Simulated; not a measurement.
**In8Se8 sheet: levels of theory**

Aim: for In8Se8 sheet, compare levels of theory; the runs are relaxing the atoms and single point.

Program: an electronic-structure code. Level of theory: DFT LDA, scalar-relativistic, plane waves, PAW, and further levels as typed in the inputs. These are calculated values, not measurements.

1 further run of the same task is left out (it didn't finish).

### 1 The starting structure

Symmetry: Cm, No. 8, monoclinic system. The conventional cell has a = 6.928 Å, b = 4.040 Å, c = 48.340 Å, α = 90.00°, β = 90.00°, γ = 90.00°. Se (site symmetry m) is surrounded by 3 In at 2.65 to 2.66 Å. In (site symmetry m) is surrounded by 3 Se at 2.65 to 2.66 Å and 1 In at 2.79 Å. Only part of the 16 independent sites is listed.

Structure file:

```cif
data_structure
_symmetry_space_group_name_H-M 'Cm'
_symmetry_Int_Tables_number 8
_cell_length_a 6.9282
_cell_length_b 4.0400
_cell_length_c 48.3400
_cell_angle_alpha 90.000
_cell_angle_beta 90.000
_cell_angle_gamma 90.000
_cell_volume 1353.03
loop_
_atom_site_label
_atom_site_type_symbol
_atom_site_symmetry_multiplicity
_atom_site_Wyckoff_symbol
_atom_site_fract_x
_atom_site_fract_y
_atom_site_fract_z
_atom_site_occupancy
Se1 Se 2 a 0.66667 0.00000 0.81382 1
In1 In 2 a 0.00000 0.00000 0.78703 1
In2 In 2 a 0.00000 0.00000 0.72931 1
Se2 Se 2 a 0.66667 0.00000 0.70252 1
Se3 Se 2 a 0.00000 0.00000 0.64170 1
In3 In 2 a 0.33333 0.00000 0.61492 1
In4 In 2 a 0.33333 0.00000 0.55720 1
Se4 Se 2 a 0.00000 0.00000 0.53041 1
Se5 Se 2 a 0.33333 0.00000 0.46959 1
In5 In 2 a 0.66667 0.00000 0.44280 1
In6 In 2 a 0.66667 0.00000 0.38508 1
Se6 Se 2 a 0.33333 0.00000 0.35830 1
Se7 Se 2 a 0.66667 0.00000 0.29748 1
In7 In 2 a 0.00000 0.00000 0.27069 1
In8 In 2 a 0.00000 0.00000 0.21297 1
Se8 Se 2 a 0.66667 0.00000 0.18618 1
```

### 2 Relaxing the atoms: In8Se8 sheet, no spin

input.yaml

```yaml
crystal:
  lattice:
    - [4.04, 0.0, 0.0]
    - [-2.02, 3.4641016151, 0.0]
    - [0.0, 0.0, 48.34]
  atoms:
    - { symbol: Se, position: [0.3333333333, 0.6666666667, 0.1861812164] }
    - { symbol: In, position: [0.0, 0.0, 0.2129706247] }
    - { symbol: In, position: [0.0, 0.0, 0.2706868018] }
    - { symbol: Se, position: [0.3333333333, 0.6666666667, 0.2974762102] }
    - { symbol: Se, position: [0.0, 0.0, 0.3582954075] }
    - { symbol: In, position: [0.6666666667, 0.3333333333, 0.3850848159] }
    - { symbol: In, position: [0.6666666667, 0.3333333333, 0.442800993] }
    - { symbol: Se, position: [0.0, 0.0, 0.4695904013] }
    - { symbol: Se, position: [0.6666666667, 0.3333333333, 0.5304095987] }
    - { symbol: In, position: [0.3333333333, 0.6666666667, 0.557199007] }
    - { symbol: In, position: [0.3333333333, 0.6666666667, 0.6149151841] }
    - { symbol: Se, position: [0.6666666667, 0.3333333333, 0.6417045925] }
    - { symbol: Se, position: [0.3333333333, 0.6666666667, 0.7025237898] }
    - { symbol: In, position: [0.0, 0.0, 0.7293131982] }
    - { symbol: In, position: [0.0, 0.0, 0.7870293753] }
    - { symbol: Se, position: [0.3333333333, 0.6666666667, 0.8138187836] }
  periodic: [true, true, false]
scf:
  occupations: { method: gaussian, width: 0.02 }
  n_extra_bands: 6
output:
  forces: true
  stress: false
  write_density: true
  write_potential: true
  elf: true
  volumetric_format: npy
kpoints:
  mp_grid: { grid: [10, 10, 1] }
hamiltonian:
  xc: lda
relax:
  f_tol: 0.004
  max_steps: 100
```

Run with:

```
$ dft run input.yaml --threads 8 --pin off --max-ram 24576MiB --backend cpu --events-out ev --progress --plain --runs-dir out
```

The program printed:

```text
Warning: crystal.periodic: the lattice vector that does not repeat stood 0.000° off the slab's normal, 48.340 Å along it as the deck builds it. The run solves the slab on a vector along the normal, 84.480 Å long, with every atom where it was (on the deck's vector they left 18.00 Å outside them, and the widest stretch free of ions among them is 2.94 Å). A fractional position that the run reports is one of the run's cell, which starts as this one, and not of the deck's: it goes into a deck with that cell's vectors. The slab on that cell runs as it stands in a deck that lists each atom with its symbol and moment, types crystal.periodic and leaves out crystal.checkpoint, crystal.saddle_side, crystal.structure_sha256, crystal.space_group, crystal.setting, crystal.reduce_to_primitive, crystal.supercell, crystal.defects and each atom's wyckoff. Where those keys changed the vectors of the plane, lay the indices of each lattice_plane and lattice_line anew on these rows. Along the normal they count this vector already. An outside_sphere can name other atoms there (type this run's as sites). In the order of the run's atom list the slab is: crystal.lattice: [[4.04, 0.0, 0.0], [-2.02, 3.4641016151, 0.0], [0.0, -0.0, 84.47999999689601]]; position: [0.3333333333, 0.6666666667, 0.10653409092219082]; position: [0.0, 0.0, 0.12186316285956751]; position: [0.0, 0.0, 0.15488873105460196]; position: [0.3333333333, 0.6666666667, 0.17021780304919926]; position: [0.0, 0.0, 0.20501893938430843]; position: [0.6666666667, 0.3333333333, 0.22034801137890572]; position: [0.6666666667, 0.3333333333, 0.2533735795739402]; position: [0.0, 0.0, 0.2687026515113169]; position: [0.6666666667, 0.3333333333, 0.30350378790364674]; position: [0.3333333333, 0.6666666667, 0.3188328598410234]; position: [0.3333333333, 0.6666666667, 0.3518584280360579]; position: [0.6666666667, 0.3333333333, 0.3671875000306552]; position: [0.3333333333, 0.6666666667, 0.40198863636576426]; position: [0.0, 0.0, 0.4173177083603616]; position: [0.0, 0.0, 0.4503432765553961]; position: [0.3333333333, 0.6666666667, 0.4656723484927728];
Warning: RAYON_NUM_THREADS=8 ignored (pool sized by the plan → 8); use --threads N
crystal.periodic: the lattice vector that does not repeat stood 0.000° off the slab's normal, 48.340 Å along it as the deck builds it. The run solves the slab on a vector along the normal, 84.480 Å long, with every atom where it was (on the deck's vector they left 18.00 Å outside them, and the widest stretch free of ions among them is 2.94 Å). A fractional position that the run reports is one of the run's cell, which starts as this one, and not of the deck's: it goes into a deck with that cell's vectors. The slab on that cell runs as it stands in a deck that lists each atom with its symbol and moment, types crystal.periodic and leaves out crystal.checkpoint, crystal.saddle_side, crystal.structure_sha256, crystal.space_group, crystal.setting, crystal.reduce_to_primitive, crystal.supercell, crystal.defects and each atom's wyckoff. Where those keys changed the vectors of the plane, lay the indices of each lattice_plane and lattice_line anew on these rows. Along the normal they count this vector already. An outside_sphere can name other atoms there (type this run's as sites). In the order of the run's atom list the slab is: crystal.lattice: [[4.04, 0.0, 0.0], [-2.02, 3.4641016151, 0.0], [0.0, -0.0, 84.47999999689601]]; position: [0.3333333333, 0.6666666667, 0.10653409092219082]; position: [0.0, 0.0, 0.12186316285956751]; position: [0.0, 0.0, 0.15488873105460196]; position: [0.3333333333, 0.6666666667, 0.17021780304919926]; position: [0.0, 0.0, 0.20501893938430843]; position: [0.6666666667, 0.3333333333, 0.22034801137890572]; position: [0.6666666667, 0.3333333333, 0.2533735795739402]; position: [0.0, 0.0, 0.2687026515113169]; position: [0.6666666667, 0.3333333333, 0.30350378790364674]; position: [0.3333333333, 0.6666666667, 0.3188328598410234]; position: [0.3333333333, 0.6666666667, 0.3518584280360579]; position: [0.6666666667, 0.3333333333, 0.3671875000306552]; position: [0.3333333333, 0.6666666667, 0.40198863636576426]; position: [0.0, 0.0, 0.4173177083603616]; position: [0.0, 0.0, 0.4503432765553961]; position: [0.3333333333, 0.6666666667, 0.4656723484927728];
scf.n_extra_bands = 6 over 116 filled bands (N_el = 232.0): the run solves 122 bands
Engine: dft, x86_64-unknown-linux-gnu
Pseudopotentials: kind: paw
Pseudopotential: Se, paw, valence charge 16, recommended cutoff 420 eV (normal), Se.paw
Pseudopotential: In, paw, valence charge 13, recommended cutoff 420 eV (normal), In.paw
Functional definition: SPW92
  exchange = slater_x
  correlation = pw_c
Crystal: 16 atoms, lattice volume = 1182.295 Å³
Basis set: ecut = 420 eV, 23231 PW (Γ)
Bands: 122, of which v1, the nominal top of the filled ones, is band 116 counted from 1 (115 counted from 0)
Symmetry: 2 space group operations
Space group: Cm (ITA 8), of the structure as read, at distance tolerance 1.1e-4 Å
k-points: 31 of 100 (time reversal used)
Non-local potential: Se, projectors of the file, l = 0: 2, l = 1: 2, l = 2: 3, l = 3: 1
Non-local potential: In, projectors of the file, l = 0: 2, l = 1: 2, l = 2: 2, l = 3: 2
PAW form: soft (Blöchl's): semilocal exchange-correlation on the pseudo side does not see the compensation charge
PAW frozen core: Se, regenerated for the run's functional, and the local potential with it (the file was generated under x = pbe(κ = 0.804, μ = 0.2195149727645171), c = pbe(β = 0.06672455060314922))
PAW frozen core: In, regenerated for the run's functional, and the local potential with it (the file was generated under x = pbe(κ = 0.804, μ = 0.2195149727645171), c = pbe(β = 0.06672455060314922))
PAW one-centre angular grid: Se, 590 points (default); XC on 64 Gauss nodes
PAW one-centre angular grid: In, 590 points (default); XC on 64 Gauss nodes
Initial density: superposition of atomic densities (neutral atoms: chi_scale 0, normalization atom), corrected by the library's trained network
Initial wavefunctions: pseudopotential atomic-orbital guess
Functional: x = slater, c = lda
SCF iter   1: F=—  HF=-86730.778130 eV  |F-HF|=—  |Δ(HF+E_count)|=         —  Δρ=4.28e-3  dr2=3.31e-1  ethr=1.77e-3  ⟨swp⟩=9.2  Hψ=19242  notcnv=0
preconditioner: auto → Resta (q_TF=auto, 2.080 Å⁻¹)  ε∞=2.2  [insulator: Δε(μ)=0.529 eV  Ē_g=11.914 eV  σ=0.020 eV  W_gap=1.00  n_scr=224 (ndim 8)  ℏωp=13.3 eV  f_vac=0.605  D(μ)=0.00/eV (n_scr^D=0)  ε∞_Penn≈2.2  vacuum switching on, ρ_ref=1.0e-2 e/Å³]
SCF iter   2: F=—  HF=-86730.728199 eV  |F-HF|=—  |Δ(HF+E_count)|=   4.99e-2  Δρ=2.03e-3  dr2=2.62e-1  ethr=1.43e-4  ⟨swp⟩=3.6  Hψ=7751  notcnv=0  defer=54
SCF iter   3: F=—  HF=-86730.712783 eV  |F-HF|=—  |Δ(HF+E_count)|=   1.54e-2  Δρ=1.36e-3  dr2=1.24e-1  ethr=1.13e-4  ⟨swp⟩=3.9  Hψ=8175  notcnv=0  defer=55
SCF iter   4: F=—  HF=-86730.702927 eV  |F-HF|=—  |Δ(HF+E_count)|=   9.86e-3  Δρ=7.26e-4  dr2=1.59e-2  ethr=5.33e-5  ⟨swp⟩=4.5  Hψ=5586  notcnv=0  defer=54
SCF iter   5: F=—  HF=-86730.701694 eV  |F-HF|=—  |Δ(HF+E_count)|=   1.23e-3  Δρ=3.30e-4  dr2=6.56e-3  ethr=6.86e-6  ⟨swp⟩=3.2  Hψ=6192  notcnv=0  defer=56
SCF iter   6: F=—  HF=-86730.701177 eV  |F-HF|=—  |Δ(HF+E_count)|=   5.17e-4  Δρ=1.64e-4  dr2=3.80e-4  ethr=2.83e-6  ⟨swp⟩=2.7  Hψ=5567  notcnv=0  defer=56
SCF iter   7: F=—  HF=-86730.701543 eV  |F-HF|=—  |Δ(HF+E_count)|=   3.66e-4  Δρ=8.64e-5  dr2=7.67e-4  ethr=1.64e-7  ⟨swp⟩=2.9  Hψ=6496  notcnv=0  defer=56
SCF iter   8: F=—  HF=-86730.701488 eV  |F-HF|=—  |Δ(HF+E_count)|=   5.48e-5  Δρ=3.08e-5  dr2=3.22e-5  ethr=1.64e-7  ⟨swp⟩=2.5  Hψ=4823  notcnv=0  defer=56
SCF iter   9: F=—  HF=-86730.701485 eV  |F-HF|=—  |Δ(HF+E_count)|=   2.86e-6  Δρ=1.10e-5  dr2=2.12e-6  ethr=1.39e-8  ⟨swp⟩=2.8  Hψ=6349  notcnv=0  defer=56
SCF iter  10: F=—  HF=-86730.701486 eV  |F-HF|=—  |Δ(HF+E_count)|=   4.30e-7  Δρ=5.50e-6  dr2=2.12e-6  ethr=9.13e-10  ⟨swp⟩=2.9  Hψ=7095  notcnv=0  defer=56
SCF iter  11: F=—  HF=-86730.701486 eV  |F-HF|=—  |Δ(HF+E_count)|=   1.35e-7  Δρ=3.19e-6  dr2=8.52e-7  ethr=9.12e-10  ⟨swp⟩=2.5  Hψ=5556  notcnv=0  defer=56
SCF iter  12: F=-86730.701486 eV  HF=-86730.701486 eV  |F-HF|=6.07e-8  |Δ(HF+E_count)|=   6.13e-8  Δρ=1.35e-6  dr2=7.78e-8  ethr=1.72e-10  ⟨swp⟩=12.0  Hψ=32934  notcnv=0
SCF 1 converged in 12 iterations: F = -86730.701486 eV  dr2 = 7.78e-8
  Residual-converged pass: ⟨swp⟩=1.0  Hψ=3907  notcnv=0  max |occ|·‖R‖ = 7.1e-9 eV (tolerance 1.0e-8 eV)  dr2=7.78e-8  dr2_onsite=2.38e-9  max |Δocc| = 1.5e-85
relax step   1: F+E_penalty+E_count = -86730.70148558 eV  Δ(F+E_penalty+E_count) = +0.000e0 eV  max|allowed force component| = 3.912e-1 eV/Å  Δτ_max = 0.0000 Å  (12 SCF iters, dr2 threshold 4.00e-7 eV, accepted)
[... from here on, the SCF cycles and remarks between the steps are left out, and one step in 2 is shown ...]
relax step   2: F+E_penalty+E_count = -86730.67488198 eV  Δ(F+E_penalty+E_count) = +2.660e-2 eV  max|allowed force component| = 4.021e-1 eV/Å  Δτ_max = 0.1929 Å  (9 SCF iters, dr2 threshold 9.57e-6 eV, rejected (line search))
relax step   4: F+E_penalty+E_count = -86730.80178797 eV  Δ(F+E_penalty+E_count) = -1.333e-2 eV  max|allowed force component| = 2.128e-2 eV/Å  Δτ_max = 0.1000 Å  (10 SCF iters, dr2 threshold 8.89e-8 eV, accepted)
relax step   6: F+E_penalty+E_count = -86730.82109767 eV  Δ(F+E_penalty+E_count) = -5.262e-3 eV  max|allowed force component| = 2.565e-2 eV/Å  Δτ_max = 0.1949 Å  (12 SCF iters, dr2 threshold 2.79e-8 eV, accepted)
relax step   8: F+E_penalty+E_count = -86730.82178851 eV  Δ(F+E_penalty+E_count) = -6.185e-4 eV  max|allowed force component| = 6.420e-3 eV/Å  Δτ_max = 0.0328 Å  (9 SCF iters, dr2 threshold 9.50e-8 eV, accepted)
relax step  10: F+E_penalty+E_count = -86730.82195191 eV  Δ(F+E_penalty+E_count) = -2.748e-5 eV  max|allowed force component| = 5.954e-4 eV/Å  Δτ_max = 0.0042 Å  (7 SCF iters, accepted)
NSCF: frozen V_eff on 31 k-points
[... 1 line left out ...]
WARN: The output density's exchange-correlation potential varies sharply where the density is thin. Do not read a vacuum level from v_tot or v_xc, or from such a field of the output density. On a cell that repeats whose density bears no net charge and no dipole along the vacuum's axis use v_es (v_loc + v_h of the components); under efield.dipole_correction with no amplitude use v_es + v_field, which holds any external_charges[].barrier, or the levels of the report's work_function block, which leave it out; under a non-zero efield.amplitude the vacuum is tilted and has no level; on a cell that repeats and bears such a dipole with no correction it is tilted too, and efield.dipole_correction with no amplitude gives each side of its ramp a level where efield: is served; in a cell that repeats whose density bears a net charge (total_charge, or a fill off its count) it is curved and has none; of a slab under crystal.periodic whose density bears no net charge use v_es, which has a level on each side, short of where the two are joined; of another it falls or rises all the way out and has none; of a slab beside external_charges read slab_vacuum_level instead, which it has where they leave it neutral. The grid or the basis barely resolves most such structure, and the values can differ between equally converged runs; as a rule a tighter scf.convergence.dr2_threshold does not remove it. Where the density itself ripples (under the LDA too) a higher basis.ecutwfc lessens it. The files hold the spikes' plane waves up to the density's cutoff. Files: v_tot_of_output_density and the like, and their columns of v_z.tsv (output.write_potential); v_xc_of_output_density and the like, and their columns of v_comp_z.tsv (output.write_potential_components). Measured: with its Gaussian average of σ = 0.25 Å subtracted twice, the exchange-correlation potential is over 0.1 eV at 206 of the grid points where the equally averaged density (valence and model cores) is under 1e-3 e/Å³, and 0.273 eV at the most among them, at an averaged density of 1.4e-5 e/Å³. The input density's (outcome.potential() and, of a run that writes arrays, v_tot and v_xc) is over 0.1 eV, so measured, at 204 points of its own thin density, 0.272 eV at the most. See output.write_potential in the manual, Limitations
SCF converged after 7 iterations
Free energy (F): -86730.821952 eV
Harris-Foulkes:  -86730.821952 eV  (|F-HF|=6.05e-9)
Internal energy: -86730.821952 eV  (E = F + TS)
E sigma→0 (E₀):  -86730.821952 eV
Fermi energy:    -5.272614 eV
--- Per-component energies (eV) ---
  E_band       = -6617.176949
  E_kinetic    = 2904.075250
  E_local      = -3661987.336962  (includes V_loc(G=0)·N_el)
  E_nonlocal   = -1751.394009
  E_hartree    = 1828266.791773
  E_xc         = -2535.730503
  E_vxc        = -1595.106642  (∫ρ·V_xc dr)
  E_paw        = -46740.423321  (= ΣΔE_a)
  E_vpaw       = -720.939526  (= ΣTr[D̂ρ^β])
  E_aug_tail   = -0.004661  (compensation charges beyond the density's cutoff)
  E_ewald      = 1795093.185292
  E_core_change = 20.015189  (= ΣΔE_core)
  E_smearing   = -0.000000  (= −TS)
  E_closure    = -0.000000  (closes the sum)
  Σ components = -86730.821952   (vs F -86730.821952, Δ=0.00e0)
--- Forces (eV/Å), atoms counted from 1 ---
  atom   1  Se     0.00000000     0.00003303    -0.00017010
  atom   2  In     0.00000000     0.00033993    -0.00022772
  atom   3  In     0.00000000     0.00015818     0.00001223
  atom   4  Se     0.00000000     0.00034569    -0.00003159
  atom   5  Se     0.00000000    -0.00029346    -0.00020919
  atom   6  In     0.00000000     0.00033200    -0.00005960
  atom   7  In     0.00000000    -0.00013412     0.00043438
  atom   8  Se     0.00000000     0.00050570     0.00050825
  atom   9  Se     0.00000000    -0.00043926    -0.00057308
  atom  10  In     0.00000000     0.00007332    -0.00039690
  atom  11  In     0.00000000    -0.00031792     0.00032581
  atom  12  Se     0.00000000     0.00027308     0.00036179
  atom  13  Se     0.00000000    -0.00027862    -0.00020817
  atom  14  In     0.00000000    -0.00022076    -0.00014247
  atom  15  In     0.00000000    -0.00030777     0.00029353
  atom  16  Se     0.00000000    -0.00007439     0.00043987
  max |Σ_I F_I| component: 3.57e-4 eV/Å
--- Band table (eV; the first three rows and the last of 31) ---
[... 4 lines left out ...]
--- Relaxed structure (10 steps of the walk, 9 accepted, 0 SCFs on fresh bases) ---
  F+E_penalty+E_count = -86730.82195191 eV   max|allowed force component| = 5.954e-4 eV/Å
  cell:  # Å, volume = 1182.2951 Å³
    - [4.04, 0.0, 0.0]
    - [-2.02, 3.4641016151, 0.0]
    - [0.0, -0.0, 84.47999999689601]
  atoms:
    - { symbol: Se, position: [0.3380816009974434, 0.6761632019948868, 0.11238792508574985] }
    - { symbol: In, position: [0.0035481484148442806, 0.007096296829688457, 0.1270168813478724] }
    - { symbol: In, position: [0.003482562289396574, 0.0069651245787930435, 0.15949306348635528] }
    - { symbol: Se, position: [0.3380814381614512, 0.6761628763229024, 0.17418433611520281] }
    - { symbol: Se, position: [0.0017140862023378512, 0.0034281724046755983, 0.20757305024678133] }
    - { symbol: In, position: [0.6671445775833793, 0.33428915516675833, 0.22223794034027838] }
    - { symbol: In, position: [0.6673213624593888, 0.33464272491877733, 0.25472711803890863] }
    - { symbol: Se, position: [0.0019131131709946671, 0.00382622634198923, 0.269410927130893] }
    - { symbol: Se, position: [0.6659419198322585, 0.33188383966451684, 0.302804576167448] }
    - { symbol: In, position: [0.33138307017194407, 0.6627661403438881, 0.3174732213441764] }
    - { symbol: In, position: [0.3315414161762817, 0.6630828323525634, 0.3499609774123848] }
    - { symbol: Se, position: [0.6661310048521096, 0.332262009704219, 0.36464022910805904] }
    - { symbol: Se, position: [0.3297908031944613, 0.6595816063889226, 0.3980343981358026] }
    - { symbol: In, position: [-0.004771910174650554, -0.009543820349301213, 0.4127129629249747] }
    - { symbol: In, position: [-0.0045808984424535034, -0.009161796884907111, 0.44518211365907384] }
    - { symbol: Se, position: [0.32994437181081365, 0.6598887436216273, 0.4598117947757474] }
```

It took 12 min on 8 threads of Intel Xeon Platinum 8259CL at 2.50GHz (Skylake/Cascade Lake), shared host; peak memory 7.7 GiB.

The steps of the relaxation:

| step | energy from step 1 (eV/cell) | largest force component (eV/Å) |
| --- | --- | --- |
| 1 | 0.0000 | 0.3912 |
| 2 | 0.0266 | 0.4021 |
| 3 | -0.0870 | 0.0377 |
| 4 | -0.1003 | 0.0213 |
| 5 | -0.1143 | 0.0106 |
| 6 | -0.1196 | 0.0256 |
| 7 | -0.1197 | 0.0158 |
| 8 | -0.1203 | 0.0064 |
| 9 | -0.1204 | 0.0037 |
| 10 | -0.1205 | 0.0006 |

Step 1 is the start. Step 2 was tried and not accepted.

Axes a, b and c in the maps are those of this run's conventional cell (a, b, c = 6.928, 4.040, 84.480 Å).

Density in a lattice plane of the grid's cell (edges 6.93 and 84.48 Å, at 0.000 of the third edge), which holds Se and In.

Values in e/Å³, 12 rows by 6 columns:
```
0.00 0.00 0.00 0.00 0.01 0.00
3.37 0.15 0.03 0.24 2.96 0.40
0.09 0.23 6.97 0.20 0.02 0.06
0.01 0.02 0.02 0.09 0.37 0.09
8.21 0.24 0.02 0.06 0.11 0.22
0.00 0.00 0.00 0.00 0.00 0.00
0.00 0.00 0.00 0.00 0.00 0.00
0.00 0.00 0.00 0.00 0.00 0.00
0.00 0.00 0.00 0.00 0.00 0.00
0.00 0.00 0.00 0.00 0.00 0.00
0.00 0.00 0.00 0.00 0.00 0.00
0.00 0.00 0.00 0.00 0.00 0.00
```
Columns run along the first of these edges and rows up along the second, over one cell in 6 and 12 even steps from the bottom left corner. Atoms in the plane (fractional): Se at (0.66, 0.89), In at (1.00, 0.87), In at (1.00, 0.84), Se at (0.66, 0.83), Se at (1.00, 0.79), In at (0.33, 0.78), In at (0.33, 0.75), Se at (1.00, 0.73), Se at (0.33, 0.70), In at (0.67, 0.68), In at (0.67, 0.65), Se at (0.33, 0.64), Se at (0.67, 0.60), In at (0.00, 0.59), In at (0.00, 0.55), Se at (0.67, 0.54).

ELF in the same plane.

Ten even steps from '0' (0.00) to '9' (0.87):
```
000000
000796
230003
970007
320201
073810
036202
210718
020584
000000
000000
000000
000000
000000
000000
000000
000000
000000
000000
000000
```
Columns run along the first of these edges and rows up along the second, over one cell in 6 and 20 even steps from the bottom left corner. Atoms in the plane (fractional): Se at (0.66, 0.89), In at (1.00, 0.87), In at (1.00, 0.84), Se at (0.66, 0.83), Se at (1.00, 0.79), In at (0.33, 0.78), In at (0.33, 0.75), Se at (1.00, 0.73), Se at (0.33, 0.70), In at (0.67, 0.68), In at (0.67, 0.65), Se at (0.33, 0.64), Se at (0.67, 0.60), In at (0.00, 0.59), In at (0.00, 0.55), Se at (0.67, 0.54).

Both are smooth fields of the valence electrons: close to the nuclei they are not physical.

Outside the cores ELF peaks at 0.88 beside Se, off the lines to its neighbours, 0.9 Å from Se; 0.80 in the shell around Se, 0.8 Å from Se; 0.80 on the Se–In line, 0.9 Å from Se.

(Continued in part 2 of 2.)
